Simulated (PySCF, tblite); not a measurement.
# H₈SSeSi₃: geometry, infrared bands and NMR shifts

Aim: predict the infrared bands and NMR shifts of H₈SSeSi₃ (`[SiH3]S[Si@@H]([SiH3])[SeH]`).

Programs: tblite 0.8.0 and PySCF 2.14.0, with density-fitted response routines of our own. Each step states its level of theory. These are calculated values for one molecule in the gas phase, unless marked as measured. Atoms are numbered from 0 throughout.

## Step 1: The molecule as given

13 atoms, charge 0, multiplicity 1; geometry from: force field or distance geometry start.

Bonds of the start (Å): Si0–S1 2.16, S1–Si2 2.12, Si2–Si3 2.24, Si2–Se4 2.26, Si0–H5 1.46, Si0–H6 1.47, Si0–H7 1.47, Si2–H8 1.48, Si3–H9 1.46, Si3–H10 1.47, Si3–H11 1.46, Se4–H12 1.54.

## Step 2: Optimising the geometry with GFN2-xTB

Job settings and geometry (Å):

```
{"job": {"kind": "relax", "xc": "GFN2-xTB", "basis": "xTB"}, "charge": 0, "multiplicity": 1}
Si     2.866800     0.394200    -0.006800
S      1.026400     0.754000     1.059800
Si    -0.538900    -0.505100     0.373100
Si    -2.426000     0.693200     0.463900
Se    -0.267200    -1.212400    -1.756900
H      3.570800    -0.646400     0.729400
H      2.603000    -0.019100    -1.391000
H      3.663200     1.626700     0.021600
H     -0.641300    -1.707300     1.223700
H     -2.799100     1.027500    -0.909500
H     -3.512700    -0.100900     1.063100
H     -2.150000     1.877400     1.273900
H     -1.399300    -2.181300    -2.162000
```

Launch:

```console
$ OMP_NUM_THREADS=1 python probes_run.py task.json out
```

This one command runs all jobs of the session in turn.

What it wrote:

```text
step      E/eV     max force
  0    -428.32896    1.568
  1    -428.42771    1.160
  2    -428.53294    0.681
  3    -428.55556    0.613
  4    -428.61962    0.514
  5    -428.63974    0.558
  6    -428.66339    0.548
  7    -428.68700    0.490
  8    -428.70644    0.386
  9    -428.71636    0.392
 10    -428.72428    0.278
 11    -428.72786    0.158
 12    -428.73052    0.154
 13    -428.73338    0.202
 14    -428.73617    0.189
 15    -428.73805    0.108
 16    -428.73891    0.068
 17    -428.73936    0.066
 18    -428.73967    0.055
 19    -428.73991    0.041
 20    -428.74023    0.058
 21    -428.74068    0.079
 22    -428.74121    0.083
 23    -428.74162    0.059
 24    -428.74188    0.038
 25    -428.74212    0.060
 26    -428.74255    0.088
 27    -428.74321    0.099
 28    -428.74398    0.092
 29    -428.74456    0.070
 30    -428.74490    0.040
 31    -428.74516    0.050
 32    -428.74544    0.063
 33    -428.74588    0.076
 34    -428.74656    0.091
 35    -428.74752    0.105
 36    -428.74853    0.093
 37    -428.74922    0.056
 38    -428.74968    0.051
 39    -428.75011    0.064
 40    -428.75071    0.097
 41    -428.75160    0.117
 42    -428.75274    0.112
 43    -428.75392    0.096
 44    -428.75496    0.083
 45    -428.75565    0.072
 46    -428.75603    0.056
 47    -428.75633    0.052
 48    -428.75682    0.068
 49    -428.75765    0.108
 50    -428.75874    0.148
 51    -428.75967    0.124
 52    -428.76044    0.043
 53    -428.76061    0.036
 54    -428.76072    0.037
 55    -428.76107    0.048
 56    -428.76151    0.060
 57    -428.76214    0.051
 58    -428.76260    0.040
 59    -428.76283    0.039
 60    -428.76297    0.036
 61    -428.76311    0.031
 62    -428.76334    0.036
 63    -428.76372    0.051
 64    -428.76425    0.065
 65    -428.76475    0.054
 66    -428.76506    0.028
 67    -428.76522    0.027
 68    -428.76531    0.029
 69    -428.76542    0.028
 70    -428.76558    0.027
 71    -428.76583    0.027
 72    -428.76595    0.025
 73    -428.76603    0.021
 74    -428.76609    0.017
 75    -428.76615    0.017
 76    -428.76623    0.024
 77    -428.76636    0.033
 78    -428.76656    0.037
 79    -428.76677    0.032
 80    -428.76691    0.024
 81    -428.76698    0.023
 82    -428.76704    0.020
 83    -428.76715    0.022
 84    -428.76732    0.031
 85    -428.76753    0.030
 86    -428.76765    0.018
 87    -428.76770    0.015
 88    -428.76772    0.012
 89    -428.76774    0.015
 90    -428.76779    0.016
 91    -428.76785    0.017
 92    -428.76789    0.013
 93    -428.76790    0.007
```

Relaxation path: (not every step is listed)

| step | energy from step 0 (eV) | largest force (eV/Å) |
| --- | --- | --- |
| 0 | 0.0000 | 1.5684 |
| 1 | -0.0987 | 1.1605 |
| 2 | -0.2040 | 0.6815 |
| 3 | -0.2266 | 0.6131 |
| 4 | -0.2907 | 0.5138 |
| 5 | -0.3108 | 0.5579 |
| 6 | -0.3344 | 0.5477 |
| 7 | -0.3580 | 0.4901 |
| 8 | -0.3775 | 0.3859 |
| 16 | -0.4099 | 0.0676 |
| 24 | -0.4129 | 0.0382 |
| 32 | -0.4165 | 0.0633 |
| 40 | -0.4218 | 0.0966 |
| 48 | -0.4279 | 0.0683 |
| 56 | -0.4325 | 0.0596 |
| 64 | -0.4353 | 0.0652 |
| 72 | -0.4370 | 0.0251 |
| 80 | -0.4380 | 0.0241 |
| 88 | -0.4388 | 0.0121 |
| 89 | -0.4388 | 0.0154 |
| 90 | -0.4388 | 0.0163 |
| 91 | -0.4389 | 0.0170 |
| 92 | -0.4389 | 0.0128 |
| 93 | -0.4389 | 0.0073 |

Close pairs (by a distance rule), those that changed most:

| bond | before (Å) | after (Å) | change (Å) |
| --- | --- | --- | --- |
| Se4–H12 | 1.544 | 1.433 | -0.111 |
| Si2–Si3 | 2.237 | 2.330 | +0.093 |
| Si2–Se4 | 2.261 | 2.326 | +0.066 |
| S1–Si2 | 2.123 | 2.162 | +0.039 |
| Si0–H7 | 1.468 | 1.450 | -0.018 |
| Si0–H6 | 1.468 | 1.457 | -0.011 |
| Si0–S1 | 2.157 | 2.149 | -0.009 |
| Si2–H8 | 1.476 | 1.467 | -0.009 |

The next job starts from the end point, and lists it.

## Step 3: Vibrational analysis with GFN2-xTB

Job settings and geometry (Å):

```
{"job": {"kind": "ir", "xc": "GFN2-xTB", "basis": "xTB"}, "charge": 0, "multiplicity": 1}
Si     2.886972     0.288816    -0.048604
S      1.050284     1.128243     0.684914
Si    -0.459982    -0.374432     0.315720
Si    -2.540989     0.664473     0.459499
Se    -0.078316    -1.345120    -1.763749
H      3.102984    -0.967702     0.657462
H      2.725743     0.083413    -1.482394
H      3.848626     1.320020     0.289840
H     -0.131065    -1.462742     1.243550
H     -3.023584     1.085266    -0.857844
H     -3.495013    -0.317194     0.981678
H     -2.501079     1.816509     1.352451
H     -1.388967    -1.919063    -1.850251
```

What it wrote:

```text
mode    cm-1     km/mol
  1     -20.0      0.01
  2      24.4      4.46
  3      63.6      2.03
  4      80.4      0.65
  5     102.7      1.63
  6     126.8     16.02
  7     128.5      1.21
  8     145.5      7.52
  9     293.9     51.11
 10     420.8     68.24
 11     448.7      5.08
 12     462.4     11.81
 13     488.7      9.34
 14     500.2     97.99
 15     533.6     48.79
 16     558.2    150.77
 17     575.9    117.41
 18     614.4    281.74
 19     650.5    195.35
 20     750.8    134.99
 21     759.2    732.76
 22     771.1    182.84
 23     775.3    183.65
 24     777.6    183.44
 25     792.4    114.21
 26    2097.3    355.42
 27    2186.1    135.97
 28    2244.4    225.28
 29    2249.8    244.02
 30    2305.7    126.38
 31    2307.6    323.02
 32    2314.1    160.07
 33    2384.6    232.06
```

Which atoms move in the most intense modes:

```csv
cm⁻¹,km/mol,atoms
614,281.7,"H12 42 %, H8 36 %, Si2 15 %"
650,195.3,H8 94 %
759,732.8,"H9 27 %, H11 26 %, H10 18 %"
2097,355.4,H12 98 %
2244,225.3,H10 93 %
2250,244.0,H9 92 %
2308,323.0,"H6 58 %, H5 29 %"
2385,232.1,H7 97 %
```

## Step 4: Shielding tensors: PBE0/pcSseg-1

Same as in step 3 but for these lines:

```diff
@@ -1,2 +1,2 @@
-{"job": {"kind": "ir", "xc": "GFN2-xTB", "basis": "xTB"}, "charge": 0, "multiplicity": 1}
+{"job": {"kind": "nmr", "xc": "PBE0", "basis": "pcSseg-1"}, "charge": 0, "multiplicity": 1}
 Si     2.886972     0.288816    -0.048604
```

With the program's defaults for keys left out, this is: GIAO PBE0/pcSseg-1 NMR shielding, non-relativistic, gas phase.

What it wrote:

```text
coarse grid: 52664 points
cycle   1  E = -3671.9571332444  dE = -9.114e-01  |g| = 7.013e-01  |ddm| = 3.422e+00
cycle   2  E = -3671.9559497548  dE =  1.183e-03  |g| = 4.538e-01  |ddm| = 9.159e-01
cycle   3  E = -3671.9882711875  dE = -3.232e-02  |g| = 1.405e-01  |ddm| = 7.039e-01
cycle   4  E = -3671.9940386543  dE = -5.767e-03  |g| = 2.915e-02  |ddm| = 2.323e-01
cycle   5  E = -3671.9942067000  dE = -1.680e-04  |g| = 4.722e-03  |ddm| = 3.867e-02
cycle   6  E = -3671.9942119876  dE = -5.288e-06  |g| = 1.535e-03  |ddm| = 8.537e-03
final grid: 103576 points
cycle   7  E = -3671.9942602920  dE =  4.497e-07  |g| = 2.018e-03  |ddm| = 5.953e-03
cycle   8  E = -3671.9942594035  dE =  8.885e-07  |g| = 2.727e-03  |ddm| = 7.246e-03
cycle   9  E = -3671.9942615853  dE = -2.182e-06  |g| = 1.172e-04  |ddm| = 3.954e-03
cycle  10  E = -3671.9942615883  dE = -3.078e-09  |g| = 2.068e-05  |ddm| = 1.793e-04
cycle  11  E = -3671.9942615884  dE = -1.064e-10  |g| = 2.386e-06  |ddm| = 3.402e-05
converged SCF energy = -3671.9942615884

GIAO shielding tensors (ppm)
atom      isotropic    diamagn.    paramagn.     s11        s22        s33       span
  0 Si     408.494     879.700    -471.206    376.410    402.098    446.974     70.564
  1 S      802.756    1060.936    -258.180    757.155    791.898    859.216    102.061
  2 Si     353.828     879.381    -525.554    308.050    370.032    383.401     75.352
  3 Si     448.615     879.877    -431.262    413.529    454.962    477.354     63.826
  4 Se    2169.199    3002.601    -833.402   1952.352   2046.541   2508.704    556.351
  5 H       26.952      28.958      -2.007     23.409     24.669     32.776      9.366
  6 H       26.939      29.629      -2.690     21.713     27.728     31.375      9.662
  7 H       27.071      28.680      -1.609     22.795     24.585     33.832     11.036
  8 H       25.269      29.537      -4.269     20.806     24.059     30.941     10.135
  9 H       28.040      28.991      -0.951     24.329     27.031     32.759      8.430
 10 H       27.990      28.709      -0.719     24.479     25.636     33.855      9.376
 11 H       27.967      28.868      -0.900     23.721     26.430     33.751     10.030
 12 H       31.618      31.203       0.415     21.514     26.104     47.236     25.722
```

It took 60 s on 1 thread of Arm Neoverse N1, shared host; peak memory 0.86 GiB.

The references, computed at this level on geometries of the same kind, shield at (ppm): 1H TMS 31.72, 29Si TMS 349.2, 77Se Me2Se 1758, 33S CS2 504. Their shielding less the atom's gives the shift. The references are single molecules in the gas phase. Atoms listed in one row are averaged.

```
       atoms                                environment  σ (ppm)  δ (ppm)
          H8  hydrogen on a silicon bonded to S, Se, Si    25.27     6.45
  H5, H6, H7          hydrogen on a silicon bonded to S    26.99     4.73
H9, H10, H11         hydrogen on a silicon bonded to Si    28.00     3.72
         H12        hydrogen on a selenium bonded to Si    31.62     0.10
         Si2             silicon bonded to S, Se, Si, H    353.8     -4.7
         Si0                   silicon bonded to S, 3 H    408.5    -59.3
         Si3                  silicon bonded to Si, 3 H    448.6    -99.5
          S1                      sulfur bonded to 2 Si      803     -299
         Se4                   selenium bonded to Si, H     2169     -411
```

Charges from the same density, by scheme (e):

```csv
atoms,Mulliken,IAO,Hirshfeld,ESP fit
Si0,0.47,0.56,0.30,0.27
S1,-0.53,-0.43,-0.19,-0.30
Si2,0.40,0.42,0.21,0.05
Si3,0.22,0.31,0.23,0.39
Se4,-0.41,-0.24,-0.09,-0.32
```

Mayer bond orders: Si0–S1 0.91, S1–Si2 0.97, Si2–Si3 0.88, Si2–Se4 0.93.

Orbitals, density, ELF and potential are computed afterwards from the orbital file.

Frontier orbitals at PBE0/pcSseg-1, with the share of their density that lies nearest to each atom:

```
orbital  energy (eV)                                     lies on
   HOMO        -6.98                  Se4 75 %; H12 10 %; H8 6 %
   LUMO        -0.93  Si2 25 %; Se4 15 %; H8, H11 about 9 % each
```

ELF in a plane through or near 6 of the atoms.

Values, 10 rows by 14 columns:
```
0.00 0.00 0.00 0.00 0.00 0.00 0.00 0.00 0.00 0.00 0.00 0.00 0.00 0.00
0.00 0.00 0.00 0.00 0.00 0.00 0.00 0.00 0.00 0.00 0.00 0.00 0.00 0.00
0.00 0.00 0.01 0.02 0.01 0.35 0.51 0.08 0.01 0.96 0.97 0.05 0.00 0.00
0.00 0.10 0.99 0.98 0.09 0.78 0.61 0.41 0.04 1.00 1.00 0.18 0.00 0.00
0.00 0.10 0.91 0.52 0.21 0.81 0.35 0.60 0.83 0.47 0.34 0.34 0.03 0.00
0.00 0.00 0.10 0.12 0.09 0.25 0.35 0.08 0.67 0.43 0.35 0.31 0.03 0.00
0.00 0.00 0.01 0.32 0.48 0.05 0.61 0.64 0.35 0.02 0.03 0.01 0.00 0.00
0.00 0.00 0.00 0.00 0.00 0.69 0.61 0.24 0.99 0.90 0.00 0.00 0.00 0.00
0.00 0.00 0.00 0.00 0.00 0.41 0.72 0.37 0.87 0.57 0.00 0.00 0.00 0.00
0.00 0.00 0.00 0.00 0.00 0.00 0.01 0.01 0.00 0.00 0.00 0.00 0.00 0.00
```
The map spans 12.8 Å across and 10.7 Å up, centred on the molecule. Atoms in the plane (x, y in Å): Si0 (-2.9, 0.3), S1 (-1.0, 1.4), Si3 (2.6, 0.7), Se4 (0.0, -2.2), H11 (2.6, 2.1), H12 (1.2, -2.7).

On the surface of density 0.002 e/bohr³ the electrostatic potential runs from -0.85 V near S1 to 1.51 V near H12.

## Step 5: Summary of results

| quantity | value |
| --- | --- |
| strongest single infrared mode (GFN2-xTB) | 759 cm⁻¹, 733 km/mol |
| zero-point energy (GFN2-xTB) | 41.4 kcal/mol |
| 1H shifts against TMS (PBE0/pcSseg-1, means over atoms taken as alike) | 6.45, 4.73, 3.72, 0.10 ppm |
| 29Si shifts against TMS (PBE0/pcSseg-1) | -4.7, -59.3, -99.5 ppm |
| 33S shifts against CS2 (PBE0/pcSseg-1) | -299 ppm |
| 77Se shifts against Me2Se (PBE0/pcSseg-1) | -411 ppm |
| surface potential, least and greatest | -0.85 V and 1.51 V |

In words: The optimisation took 93 steps and gained 0.439 eV; among the close pairs (by a distance rule), Se4–H12 changed most, from 1.544 to 1.433 Å. The lowest mode is slightly imaginary (20i cm⁻¹), a soft motion within the noise of the Hessian, so the minimum is not strictly shown. The strongest single mode, at 759 cm⁻¹, is carried by H9, H11, H10. Unscaled tight-binding wavenumbers are off by several per cent, some by more. Its intensities can rank the bands wrongly. At PBE0/pcSseg-1: Shielding is most anisotropic at Se4 (span 556 ppm, paramagnetic term -833 ppm). By nearest atom (PBE0/pcSseg-1), the HOMO sits on Se4 75 %; H12 10 % and the LUMO on Si2 25 %; Se4 15 %. Spin-orbit coupling is left out, which matters for shieldings and couplings at and beside the heavy atoms.
